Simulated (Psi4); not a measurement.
# CH3NSn (SMILES N#[C][SnH3]), step by step

Wanted: a geometry optimisation (BP86/def2-SVP), then the harmonic vibrations, then the energy (MP2/def2-TZVPP), then the excited states (TD-BP86/def2-SVP) of CH3NSn. 

The calculation is run with Psi4 1.11.

## Step 1: The molecule

CH3NSn: 6 atoms, total charge 0, spin state singlet. As SMILES, `N#[C][SnH3]`. The coordinates come from a PBE0-D4/def2-TZVP relaxation. The run starts from this shape.

Bond lengths: N1–C2 1.152 Å, C2–Sn3 2.112 Å, Sn3–H4 1.695 Å, Sn3–H5 1.695 Å, Sn3–H6 1.695 Å. Angles: N1–C2–Sn3 179.8°, C2–Sn3–H4 106.1°, C2–Sn3–H5 106.0°, C2–Sn3–H6 106.1°, H4–Sn3–H5 112.7°, H4–Sn3–H6 112.6°, H5–Sn3–H6 112.6°.

## Step 2: A geometry optimisation at BP86/def2-SVP (density fitting, core potential) (run 1)

File ch3nsn.xyz:

```xyz
6
CH3NSn
N      2.057000    -0.924700     1.310700
C      1.149600    -0.518100     0.728500
Sn    -0.513900     0.221600    -0.342800
H     -0.145000     1.830100    -0.731400
H     -0.663700    -0.763700    -1.714300
H     -1.841900     0.090700     0.703000
```

File calc.py:

```python
import psi4

psi4.set_memory('1600 MB')
psi4.set_num_threads(1)
psi4.set_output_file('output.dat', False)

with open('ch3nsn.xyz') as f:
    atoms = ''.join(f.readlines()[2:])
m = psi4.geometry('0 1\n' + atoms + 'symmetry c1')

psi4.set_options({
    'basis': 'def2-SVP',
    'geom_maxiter': 60,
})

energy_value, wavefunction = psi4.optimize('bp86', return_wfn=True)
print('E =', round(energy_value, 9))
print(m.to_string(dtype='xyz', units='Angstrom'))
```

Run with:

```sh
python calc.py
```

output.dat:

```text
Psi4 1.11 release

gradient() will perform analytic gradient computation.

   => Loading Basis Set <=

    Name: DEF2-SVP
    Role: ORBITAL
    Keyword: BASIS

    !!!  WARNING: ECP capability is in beta. Please check occupations closely.  !!!

         ---------------------------------------------------------
                                   SCF
                              RKS Reference
                        1 Threads,   1525 MiB Core
         ---------------------------------------------------------

  ==> Geometry <==

    Molecular point group: c1
    Full point group: C1

    Geometry (in Angstrom), charge = 0, multiplicity = 1:

       Center              X                  Y                   Z               Mass
    ------------   -----------------  -----------------  -----------------  -----------------
         N            2.202637152763    -0.982248590531     1.416542439606    14.003074004430
         C            1.295237152763    -0.575648590531     0.834342439606    12.000000000000
         SN          -0.368262847237     0.164051409469    -0.236957560394   119.902201630000
         H            0.000637152763     1.772551409469    -0.625557560394     1.007825032230
         H           -0.518062847237    -0.821248590531    -1.608457560394     1.007825032230
         H           -1.696262847237     0.033151409469     0.808842439606     1.007825032230

  Running in c1 symmetry.

  Rotational constants: A =      2.10073  B =      0.09639  C =      0.09639 [cm^-1]
  Rotational constants: A =  62978.25757  B =   2889.62939  C =   2889.61497 [MHz]
  Nuclear repulsion =  104.330604119022212

  Charge       = 0
  Multiplicity = 1
  Electrons    = 38
  Nalpha       = 19
  Nbeta        = 19

  ==> Algorithm <==

  SCF Algorithm Type is DF.
  DIIS enabled.
  MOM disabled.
  Fractional occupation disabled.
  Guess Type is SAD.
  Energy threshold   = 1.00e-08
  Density threshold  = 1.00e-08
  Integral threshold = 1.00e-12

  ==> Primary Basis <==

  Basis Set: DEF2-SVP
    Blend: DEF2-SVP
    Number of shells: 31
    Number of basis functions: 69
    Number of Cartesian functions: 73
    Spherical Harmonics?: true
    Max angular momentum: 2

  Core potential: DEF2-SVP
    Number of shells: 4
    Number of ECP primitives: 18
    Number of ECP core electrons: 28
    Max angular momentum: 3

  ==> DFT Potential <==

   => LibXC <=

    Version 7.1.2

   => Composite Functional: BP86 <=

    BP86 GGA Exchange-Correlation Functional

    Deriv               =              1
    GGA                 =           TRUE
    Meta                =          FALSE

    Exchange Hybrid     =          FALSE
    MP2 Hybrid          =          FALSE

   => Exchange Functionals <=

    1.0000     XC_GGA_X_B88

   => Correlation Functionals <=

    1.0000     XC_GGA_C_P86

   => LibXC Density Thresholds  <==

    XC_GGA_C_P86:  1.00E-15
    XC_GGA_X_B88:  1.00E-15

   => Molecular Quadrature <=

    Radial Scheme          =       TREUTLER
    Pruning Scheme         =           NONE
    Nuclear Scheme         =       TREUTLER

    Blocking Scheme        =         OCTREE
    BS radius alpha        =              1
    Pruning alpha          =              1
    Radial Points          =             75
    Spherical Points       =            302
    Total Points           =         130326
    Total Blocks           =           1029
    Max Points             =            256
    Max Functions          =             69
    Weights Tolerance      =       1.00E-15

   => Loading Basis Set <=

    Name: (DEF2-SVP AUX)
    Role: JKFIT
    Keyword: DF_BASIS_SCF

  ==> Integral Setup <==

  DFHelper Memory: AOs need 0.017 GiB; user supplied 0.903 GiB.
  SCF_SUBTYPE=INCORE selected. In-core MEM_DF algorithm will be used.
  Using in-core AOs.

  ==> MemDFJK: Density-Fitted J/K Matrices <==

    J tasked:                   Yes
    K tasked:                    No
    wK tasked:                   No
    Memory [MiB]:               924
    Algorithm:                 Core
    Schwarz Cutoff:           1E-12
    Mask sparsity (%):       0.5881
    Fitting Condition:        1E-10

   => Auxiliary Basis Set <=

  Basis Set: (DEF2-SVP AUX)
    Blend: DEF2-UNIVERSAL-JKFIT
    Number of shells: 114
    Number of basis functions: 424
    Number of Cartesian functions: 551
    Spherical Harmonics?: true
    Max angular momentum: 5

  Cached 100.0% of DFT collocation blocks in 0.215 [GiB].

  Minimum eigenvalue in the overlap matrix is 3.6301975829E-03.
  Reciprocal condition number of the overlap matrix is 8.7992126453E-04.
    Using symmetric orthogonalization.

  ==> Pre-Iterations <==

  SCF Guess: Superposition of Atomic Densities via on-the-fly atomic UHF (no occupation information).

   -------------------------
    Irrep   Nso     Nmo
   -------------------------
     A         69      69
   -------------------------
    Total      69      69
   -------------------------

  ==> Iterations <==

                           Total Energy        Delta E     RMS |[F,P]|

[... 1 line left out ...]
   @DF-RKS iter   1:  -308.76247281518636   -1.33554e+00   7.91144e-03 DIIS/ADIIS
[... 2 lines left out ...]
   @DF-RKS iter   4:  -308.94230957050070   -1.34424e-02   2.12022e-03 DIIS/ADIIS
[... 2 lines left out ...]
   @DF-RKS iter   7:  -308.95203464228990   -1.50038e-05   1.16094e-05 DIIS
[... 2 lines left out ...]
   @DF-RKS iter  10:  -308.95203506686067   -1.38471e-10   1.82871e-08 DIIS
[... 29 lines left out ...]
    Final Occupation by Irrep:
[... 10 lines left out ...]
    One-Electron Energy =                -710.2766465726131173
[... 2 lines left out ...]
    Empirical Dispersion Energy =           0.0000000000000000
[... 16 lines left out ...]
 Dipole X            :        -25.5544585           24.3291123           -1.2253461
[... 82 lines left out ...]
    Weights Tolerance      =       1.00E-15
[... 56 lines left out ...]
	   Step    Total Energy     Delta E     Max Force     RMS Force      Max Disp      RMS Disp   ~
[... 93 lines left out ...]
    !!!  WARNING: ECP capability is in beta. Please check occupations closely.  !!!
[... 53 lines left out ...]
   @DF-RKS iter   1:  -308.95314646107909   -4.10934e-02   3.50888e-04 DIIS/ADIIS
[... 2 lines left out ...]
   @DF-RKS iter   4:  -308.95359465234066   -2.08510e-04   2.49413e-05 DIIS
[... 2 lines left out ...]
   @DF-RKS iter   7:  -308.95359654239593   -3.21091e-09   1.64567e-07 DIIS
[... 2 lines left out ...]
  Energy and wave function converged.
[... 16 lines left out ...]
    Nuclear Repulsion Energy =            102.6509257850626540
[... 2 lines left out ...]
    DFT Exchange-Correlation Energy =     -31.4562668577854438
[... 2 lines left out ...]
    Total Energy =                       -308.9535965424823303
[... 16 lines left out ...]
 Dipole Z            :        -16.7025926           15.8973687           -0.8052239
[... 95 lines left out ...]
	Measures of convergence in internal coordinates in au.
[... 79 lines left out ...]
    Weights Tolerance      =       1.00E-15
[... 22 lines left out ...]
   @DF-RKS iter   1:  -308.95361786808121    4.51266e-03   8.84023e-05 DIIS
[... 2 lines left out ...]
   @DF-RKS iter   4:  -308.95363991930577   -2.15360e-06   5.77792e-06 DIIS
[... 2 lines left out ...]
   @DF-RKS iter   7:  -308.95364000930465   -3.08091e-11   1.78281e-08 DIIS
[... 8 lines left out ...]
    Final Occupation by Irrep:
[... 10 lines left out ...]
    One-Electron Energy =                -707.3179081478513126
[... 2 lines left out ...]
    Empirical Dispersion Energy =           0.0000000000000000
[... 16 lines left out ...]
 Dipole X            :        -25.9223718           24.6721012           -1.2502706
[... 45 lines left out ...]
    Weights Tolerance      =       1.00E-15
[... 56 lines left out ...]
	   Step    Total Energy     Delta E     Max Force     RMS Force      Max Disp      RMS Disp
[... 94 lines left out ...]
                           Total Energy        Delta E     RMS |[F,P]|
[... 3 lines left out ...]
   @DF-RKS iter   2:  -308.95363716820754    9.16907e-07   2.10689e-05 DIIS
[... 2 lines left out ...]
   @DF-RKS iter   5:  -308.95363825226099   -7.13840e-10   3.67347e-08 DIIS
[... 29 lines left out ...]
    Final Occupation by Irrep:
[... 4 lines left out ...]

  @DF-RKS Final Energy:  -308.95363825226468

   => Energetics <=

    Nuclear Repulsion Energy =            102.8399447213246276
    One-Electron Energy =                -707.3191218961142113
    Two-Electron Energy =                 326.9847963469005663
    DFT Exchange-Correlation Energy =     -31.4592574243756609
    Empirical Dispersion Energy =           0.0000000000000000
    VV10 Nonlocal Energy =                  0.0000000000000000
    Total Energy =                       -308.9536382522646818

Computation Completed

Properties will be evaluated at   0.000000,   0.000000,   0.000000 [a0]

Properties computed using the SCF density matrix

 Multipole Moments:

 ------------------------------------------------------------------------------------
     Multipole            Electronic (a.u.)      Nuclear  (a.u.)        Total (a.u.)
 ------------------------------------------------------------------------------------

 L = 1.  Multiply by 2.5417464519 to convert [e a0] to [Debye]
 Dipole X            :        -25.9214248           24.6711275           -1.2502973
 Dipole Y            :         11.5453683          -10.9882311            0.5571372
 Dipole Z            :        -16.6817453           15.8772119           -0.8045334
 Magnitude           :                                                    1.5877403

 ------------------------------------------------------------------------------------

	total time  =          1 seconds =       0.02 minutes

         ------------------------------------------------------------
                                   SCF GRAD
         ------------------------------------------------------------

  ==> Geometry <==

    Molecular point group: c1
    Full point group: C1

    Geometry (in Angstrom), charge = 0, multiplicity = 1:

       Center              X                  Y                   Z               Mass
    ------------   -----------------  -----------------  -----------------  -----------------
         N            2.236099352144    -0.996537588599     1.438612233853    14.003074004430
         C            1.310975662843    -0.582959626243     0.844298037406    12.000000000000
         SN          -0.373466981799     0.166323974040    -0.240352472751   119.902201630000
         H           -0.001352692205     1.794979016587    -0.634351580259     1.007825032230
         H           -0.526808321499    -0.829927003869    -1.629651258421     1.007825032230
         H           -1.718716407754     0.034619966870     0.817542067678     1.007825032230

  Nuclear repulsion =  102.839944721324628

   => Molecular Quadrature <=

    Radial Scheme          =       TREUTLER
    Pruning Scheme         =           NONE
    Nuclear Scheme         =       TREUTLER

    Blocking Scheme        =         OCTREE
    BS radius alpha        =              1
    Pruning alpha          =              1
    Radial Points          =             75
    Spherical Points       =            302
    Total Points           =         130347
    Total Blocks           =           1027
    Max Points             =            256
    Max Functions          =             69
    Weights Tolerance      =       1.00E-15

  -Total Gradient:
     Atom            X                  Y                   Z
    ------   -----------------  -----------------  -----------------
       1        0.000028387095    -0.000039869852    -0.000001030516
       2       -0.000046409756     0.000057394875     0.000001193835
       3        0.000047638072    -0.000033314353     0.000018097385
       4       -0.000012204401     0.000012810786    -0.000017074656
       5       -0.000004084254    -0.000003923315    -0.000008959092
       6       -0.000013571510    -0.000001050823    -0.000005891834

	total time  =          1 seconds =       0.02 minutes

    			-----------------------------------------

    			 OPTKING 3.0: for geometry optimizations

    			        with contributions from

    			-----------------------------------------

	                            ===> Fragment 1 <==

	 Z (Atomic Numbers)          Masses                          Geom
	       7.000000            14.003074          4.22561536 -1.88318312  2.71858312
	       6.000000            12.000000          2.47738496 -1.10163404  1.59549206
	      50.000000            119.902202        -0.70575031  0.31430676 -0.45420035
	       1.000000             1.007825         -0.00255622  3.39201874 -1.19875075
	       1.000000             1.007825         -0.99552345 -1.56833474 -3.07959456
	       1.000000             1.007825         -3.24790330  0.06542226  1.54493060

	 - Coordinate -           - BOHR/RAD -       - ANG/DEG -
	 R(1,2)           =         2.220014           1.174781
	 R(2,3)           =         4.042088           2.138981
	 R(3,4)           =         3.243632           1.716456
[... 9 lines of this table left out ...]
	 B(5,3,6)         =         1.965254         112.600740

	        --- Internal Coordinate Step in ANG or DEG, aJ/ANG or AJ/DEG ---
	-------------------------------------------------------------------------------
	           Coordinate      Previous         Force          Change          New
	           ----------      --------        ------          ------        ------
	               R(1,2)       1.17478       -0.00030       -0.00001       1.17477
	               R(2,3)       2.13898        0.00015        0.00008       2.13906
	               R(3,4)       1.71646       -0.00012       -0.00006       1.71639
[... 9 lines of this table left out ...]
	             B(5,3,6)     112.60074        0.00000        0.00908     112.60983
	-------------------------------------------------------------------------------

	                                 ==> Convergence Check <==

	Measures of convergence in internal coordinates in au.

	Criteria marked as inactive (o), active & met (*), and active & unmet ( ).

	----------------------------------------------------------------------------------------------
	   Step    Total Energy     Delta E     Max Force     RMS Force      Max Disp      RMS Disp
	----------------------------------------------------------------------------------------------
	  Convergence Criteria     1.00e-06 *    3.00e-04 *             o    1.20e-03 *             o
	----------------------------------------------------------------------------------------------
	     4    -308.95363825    1.76e-06      7.82e-05 *    2.92e-05 o    3.55e-04 *    1.59e-04 o  ~
	----------------------------------------------------------------------------------------------

Next Geometry in Ang
	Fragment 1 (Ang)

	    N   2.2360513569  -0.9962703389   1.4386831754
	    C   1.3109213971  -0.5830314431   0.8441690715
	   Sn  -0.3736094750   0.1662954726  -0.2404648412
	    H  -0.0010951659   1.7948623165  -0.6341694832
	    H  -0.5268822062  -0.8299430091  -1.6297561059
	    H  -1.7186552951   0.0345857407   0.8176352109

    Final optimized geometry and variables:
    Molecular point group: c1
    Full point group: C1

    Geometry (in Angstrom), charge = 0, multiplicity = 1:

    N            2.236099352144    -0.996537588599     1.438612233853
    C            1.310975662843    -0.582959626243     0.844298037406
    SN          -0.373466981799     0.166323974040    -0.240352472751
    H           -0.001352692205     1.794979016587    -0.634351580259
    H           -0.526808321499    -0.829927003869    -1.629651258421
    H           -1.718716407754     0.034619966870     0.817542067678

[set-up sections that repeat, and orbital energies of the middle runs, are left out above]
```

The script printed:

```text
Optimizer: Optimization complete!
E = -308.953638252
6
0 1 CH3NSn
N                     2.236099352144    -0.996537588599     1.438612233853
C                     1.310975662843    -0.582959626243     0.844298037406
Sn                   -0.373466981799     0.166323974040    -0.240352472751
H                    -0.001352692205     1.794979016587    -0.634351580259
H                    -0.526808321499    -0.829927003869    -1.629651258421
H                    -1.718716407754     0.034619966870     0.817542067678
```

It took 12 s on 1 thread of Intel Xeon 6975P-C (Granite Rapids), shared host; peak memory 0.49 GiB.

Step by step:

| step | energy from the first frame kept (eV) | largest force (eV/Å) |
| --- | --- | --- |
| 0 | 0.0000 | 2.7100 |
| 1 | -0.0425 | 0.2666 |
| 2 | -0.0437 | 0.0342 |
| 3 | -0.0436 | 0.0038 |

After the run. Bond lengths: N1–C2 1.175 Å, C2–Sn3 2.139 Å, Sn3–H4 1.716 Å, Sn3–H5 1.716 Å, Sn3–H6 1.716 Å. Angles: N1–C2–Sn3 179.9°, C2–Sn3–H4 106.1°, C2–Sn3–H5 106.1°, C2–Sn3–H6 106.1°, H4–Sn3–H5 112.6°, H4–Sn3–H6 112.6°, H5–Sn3–H6 112.6°.

## Step 3: The harmonic vibrations at BP86/def2-SVP (density fitting, core potential) (run 2)

File ch3nsn.dat:

```
memory 1.6 GB

molecule molecule1 {
  0 1
  N      2.090462    -0.938989     1.332770
  C      1.165339    -0.525411     0.738456
  Sn    -0.519104     0.223873    -0.346195
  H     -0.146990     1.852528    -0.740194
  H     -0.672445    -0.772378    -1.735494
  H     -1.864354     0.092169     0.711700
  units angstrom
}

set {
  basis                      def2-SVP
  t                          400.0
  rotational_symmetry_number 3
}

E, wfn = freq('bp86', return_wfn=True)
```

Run with:

```sh
psi4 -i ch3nsn.dat -o ch3nsn.out -n 1
```

ch3nsn.out (excerpt; [...] marks lines left out):

```text
[...]
  Running in c1 symmetry.
[...]
  Nuclear repulsion =  102.839940387490159
[...]
  Multiplicity = 1
[...]
  Nalpha       = 19
  Nbeta        = 19
[...]
    Number of basis functions: 69
[...]
   @DF-RKS iter   1:  -308.77973075380106   -1.41092e+00   7.59143e-03 DIIS/ADIIS
[...]
   @DF-RKS iter  12:  -308.95363824436510   -1.70530e-13   1.50332e-09 DIIS
[...]
  @DF-RKS Final Energy:  -308.95363824436510
   => Energetics <=
    Nuclear Repulsion Energy =            102.8514846349955860
    One-Electron Energy =                -707.3419842505674069
    Two-Electron Energy =                 326.9965869424826224
    DFT Exchange-Correlation Energy =     -31.4597255712759107
    Empirical Dispersion Energy =           0.0000000000000000
    VV10 Nonlocal Energy =                  0.0000000000000000
    Total Energy =                       -308.9536382443650950
[...]
  -Total Gradient:
     Atom            X                  Y                   Z
    ------   -----------------  -----------------  -----------------
       1        0.000028389771    -0.000039690612     0.000003761170
       2       -0.000033917195     0.000047050621    -0.000021498849
       3       -0.000184972044    -0.000249642420    -0.000087478059
       4       -0.000009983883     0.000022977944    -0.000003020916
       5        0.000003110171     0.000205272228     0.000323821808
       6        0.000204784168     0.000009900525    -0.000218285228
[...]
  ==> Harmonic Vibrational Analysis <==
[...]
  Freq [cm^-1]                 216.5511            219.6489            399.2119
[...]
  IR activ [km/mol]             1.3064              1.2176             44.7355
[...]
  Freq [cm^-1]                 501.7246            514.5836            662.3873
[...]
  IR activ [km/mol]            31.9384             36.1319             127.8699
[...]
  Freq [cm^-1]                 688.7870            691.8933           1888.4232
[...]
  IR activ [km/mol]            44.3817             48.9334             41.7374
[...]
  Freq [cm^-1]                1905.9756           1908.0409           2217.8896
[...]
  IR activ [km/mol]            121.4562            120.8228            11.9040
[...]
  Total E_0, Enthalpy at 0 [K]                                                         -308.92672142 [Eh]
[...]
  Total H, Enthalpy at  400.00 [K]                                                     -308.91761991 [Eh]
[...]
  Total G, Gibbs energy at  400.00 [K]                                                 -308.96581153 [Eh]
[...]
```

On the terminal:

```text
Warning: used thermodynamics relations inappropriate for low-frequency modes: ['216.5511' '219.6489' '399.2119' '501.7246' '514.5836']
```

It took 93 s on 1 thread of Intel Xeon 6975P-C (Granite Rapids), shared host; peak memory 0.49 GiB.

(Part 1 of 2 ends here.)
